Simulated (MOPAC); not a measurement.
**Two attempts at C4H3NO4Re (Re(CO)4(NH3))**

Wanted: the charge distribution of C4H3NO4Re (Re(CO)4(NH3)), PM6-D3H4 (COSMO dmf).

The calculation is run with MOPAC 23.2.5.

6 further runs of the same task are left out: 1 that didn't finish, 5 set aside as unsound or not needed.

### 1 The system as given

C4H3NO4Re: 13 atoms, total charge 0, spin state doublet. As SMILES, `[NH3]->[Re](<-[C-]#[O+])(<-[C-]#[O+])(<-[C-]#[O+])<-[C-]#[O+]`. Geometry: a GFN2-xTB relaxation, a rough one for these elements and not checked as a minimum.

Bond lengths: Re1–C2 1.974 Å, C2–O3 1.150 Å, Re1–N4 2.506 Å, Re1–C8 1.960 Å, C8–O9 1.144 Å, Re1–C10 1.973 Å, C10–O11 1.150 Å, Re1–C12 1.960 Å, C12–O13 1.144 Å, N4–H5 1.018 Å, N4–H6 1.018 Å, N4–H7 1.018 Å. Some angles: Re1–C2–O3 175.3°, C2–Re1–N4 116.7°, C2–Re1–C8 91.7°, C2–Re1–C10 123.6°, C2–Re1–C12 91.8°, N4–Re1–C8 87.0°, N4–Re1–C10 119.7°, N4–Re1–C12 86.9°, C8–Re1–C10 91.2°, C8–Re1–C12 173.8°.

### 2 The input as first written

mol.mop reads:

```
PM6-D3H4 1SCF EPS=37.2 PL ITRY=3 UHF THREADS=1 AUX(PRECISION=6)
properties of C4H3NO4Re

Re    -0.464040 +1    -0.006650 +1     0.228340 +1
C     -0.472540 +1    -0.036320 +1     2.202260 +1
O     -0.572270 +1    -0.054920 +1     3.347480 +1
N      1.779060 +1     0.027570 +1    -0.888170 +1
H      1.666390 +1    -0.014850 +1    -1.898940 +1
H      2.342320 +1    -0.768180 +1    -0.596110 +1
H      2.289130 +1     0.877980 +1    -0.659420 +1
C     -0.392980 +1     1.951830 +1     0.198230 +1
O     -0.329760 +1     3.093360 +1     0.163630 +1
C     -2.102320 +1    -0.003840 +1    -0.870520 +1
O     -3.103570 +1    -0.003210 +1    -1.436220 +1
C     -0.360100 +1    -1.961980 +1     0.139300 +1
O     -0.279320 +1    -3.100790 +1     0.070150 +1
```

Launch:

```sh
mopac mol.mop
```

mol.out:

```text
MOPAC v23.2.5
PM6-D3H4 CALCULATION RESULTS

 *  PM6-D3H4   - CORRECT DISPERSION AND HYDROGEN BOND TERMS USING THE D3H4 METHOD
 *  UHF        - UNRESTRICTED HARTREE-FOCK CALCULATION
 *  EPS=37.2   - USE COSMO IMPLICIT SOLVATION MODEL
 *  1SCF       - DO 1 SCF AND THEN STOP
 *  THREADS=1  - MULTI-THREADING NOT USED
 *  ITRY=      - DO A MAXIMUM OF     3 ITERATIONS FOR SCF
 *  AUX        - OUTPUT AUXILIARY INFORMATION
 *  PL         - MONITOR CONVERGENCE IN DENSITY MATRIX
PM6-D3H4 1SCF EPS=37.2 PL ITRY=3 UHF THREADS=1 AUX(PRECISION=6)
 properties of C4H3NO4Re

   ATOM   CHEMICAL          X               Y               Z
  NUMBER   SYMBOL      (ANGSTROMS)     (ANGSTROMS)     (ANGSTROMS)

[... 23 lines left out ...]
 ALL CONVERGERS ARE NOW FORCED ON
[... 14 lines left out ...]
     A FAILURE HAS OCCURRED, TREAT RESULTS WITH CAUTION!!
      ++++----**** FAILED TO ACHIEVE SCF. ****----++++
[... 3 lines left out ...]
 FOR SOME REASON THE SCF CALCULATION FAILED.
[... 2 lines left out ...]
 TRY TO FIND THE REASON FOR THE FAILURE BY USING 'PL'.
[... 3 lines left out ...]
 CLOSED-SHELL ORGANIC MOLECULES SHOULD HAVE GOOD SCF CONVERGENCE,
[... 3 lines left out ...]
   ATOM   CHEMICAL          X               Y               Z
  NUMBER   SYMBOL      (ANGSTROMS)     (ANGSTROMS)     (ANGSTROMS)

     1      Re         -0.46404000  *  -0.00665000  *   0.22834000  *
     2       C         -0.47254000  *  -0.03632000  *   2.20226000  *
     3       O         -0.57227000  *  -0.05492000  *   3.34748000  *
[... 9 lines of this table left out ...]
    13       O         -0.27932000  *  -3.10079000  *   0.07015000  *

          THE SCF CALCULATION FAILED.

          UNABLE TO ACHIEVE SELF-CONSISTENCE

 *                                                                            *
 *     Error and normal termination messages reported in this calculation     *
 *                                                                            *
 * THE SCF CALCULATION FAILED.                                                *
 * UNABLE TO ACHIEVE SELF-CONSISTENCE                                         *
 * JOB ENDED NORMALLY                                                         *
 *                                                                            *

 TOTAL JOB TIME:             0.03 SECONDS

 == MOPAC DONE ==
```

Wall time 0.04 s (1 thread of Arm Neoverse N1, shared host).

### 3 Reading the log

No converged result was reached.

The telling line is `THE SCF CALCULATION FAILED.`. What is wrong: the iteration cap is too low for convergence. 

### 4 Second attempt

run.mop reads:

```
UHF 1SCF DOUBLET ENPART EPS=37.2 DENSITY PM6-D3H4 AUX(PRECISION=9) THREADS=1
job C4H3NO4Re

Re -0.464040 1 -0.006650 1 0.228340 1
C -0.472540 1 -0.036320 1 2.202260 1
O -0.572270 1 -0.054920 1 3.347480 1
N 1.779060 1 0.027570 1 -0.888170 1
H 1.666390 1 -0.014850 1 -1.898940 1
H 2.342320 1 -0.768180 1 -0.596110 1
H 2.289130 1 0.877980 1 -0.659420 1
C -0.392980 1 1.951830 1 0.198230 1
O -0.329760 1 3.093360 1 0.163630 1
C -2.102320 1 -0.003840 1 -0.870520 1
O -3.103570 1 -0.003210 1 -1.436220 1
C -0.360100 1 -1.961980 1 0.139300 1
O -0.279320 1 -3.100790 1 0.070150 1
```

Launch:

```sh
mopac run.mop
```

run.out (excerpt; [...] marks lines left out):

```text
MOPAC v23.2.5
PM6-D3H4 CALCULATION RESULTS
[...]
           Empirical Formula: C4 H3 N O4 Re  =    13 atoms
      MOLECULAR POINT GROUP   :   Cs
[...]
     SCF FIELD WAS ACHIEVED
[...]
          FINAL HEAT OF FORMATION =        -54.12963 KCAL/MOL =    -226.47838 KJ/MOL
          VAN DER WAALS AREA      =        184.44 SQUARE ANGSTROMS
          DIELECTRIC ENERGY       =         -0.56965 EV
          COSMO AREA              =        184.44 SQUARE ANGSTROMS
          COSMO VOLUME            =        181.34 CUBIC ANGSTROMS
          IONIZATION POTENTIAL    =          7.641120 EV
          ALPHA SOMO LUMO (EV)    =         -8.197 -1.383
          BETA  SOMO LUMO (EV)    =         -7.641 -1.710
          NO. OF ALPHA ELECTRONS  =         28
          NO. OF BETA  ELECTRONS  =         27
          MOLECULAR WEIGHT        =        315.2790         POINT GROUP:  Cs
[...]
                             CARTESIAN COORDINATES
   1   Re       -0.464040000    -0.006650000     0.228340000
   2    C       -0.472540000    -0.036320000     2.202260000
[...]
              NET ATOMIC CHARGES AND DIPOLE CONTRIBUTIONS
  ATOM NO.   TYPE          CHARGE      No. of ELECS.   s-Pop       p-Pop       d-Pop
    1         Re          -1.786298        8.7863     1.32765     1.79479     5.66385
    2          C           0.718471        3.2815     1.39111     1.89042
    3          O          -0.401190        6.4012     1.81255     4.58864
    4          N          -0.287368        5.2874     1.46910     3.81827
    5          H           0.224240        0.7758     0.77576
    6          H           0.225180        0.7748     0.77482
    7          H           0.225749        0.7743     0.77425
    8          C           0.763771        3.2362     1.32489     1.91134
    9          O          -0.389395        6.3894     1.80875     4.58064
   10          C           0.710391        3.2896     1.37585     1.91376
   11          O          -0.377965        6.3780     1.81408     4.56389
   12          C           0.764003        3.2360     1.32492     1.91108
[...]
 DIPOLE           X         Y         Z       TOTAL
 POINT-CHG.     4.646     0.075    -2.551     5.300
 HYBRID         0.367     0.004    -0.365     0.518
 SUM            5.013     0.079    -2.916     5.800
[...]
                    (S**2)  =    1.787693
[...]
 * JOB ENDED NORMALLY *
[...]
```

It took 0.12 s on 1 thread of Arm Neoverse N1, shared host.

Atomic charges (e):

```
atom  program's own
 Re1         -1.786
  C2         +0.718
  O3         -0.401
  N4         -0.287
  H5         +0.224
  H6         +0.225
  H7         +0.226
  C8         +0.764
  O9         -0.389
 C10         +0.710
 O11         -0.378
 C12         +0.764
 O13         -0.390
```

### 5 Outcome

Level: PM6-D3H4 (COSMO dmf).

```
                  quantity           value
             dipole moment          5.80 D
HOMO energy (over α and β)        -7.64 eV
LUMO energy (over α and β)        -1.71 eV
         heat of formation  -54.1 kcal/mol
                      ⟨S²⟩           1.788
```

⟨S²⟩ is 1.79 where a pure doublet has 0.75: the reference is spin-contaminated.
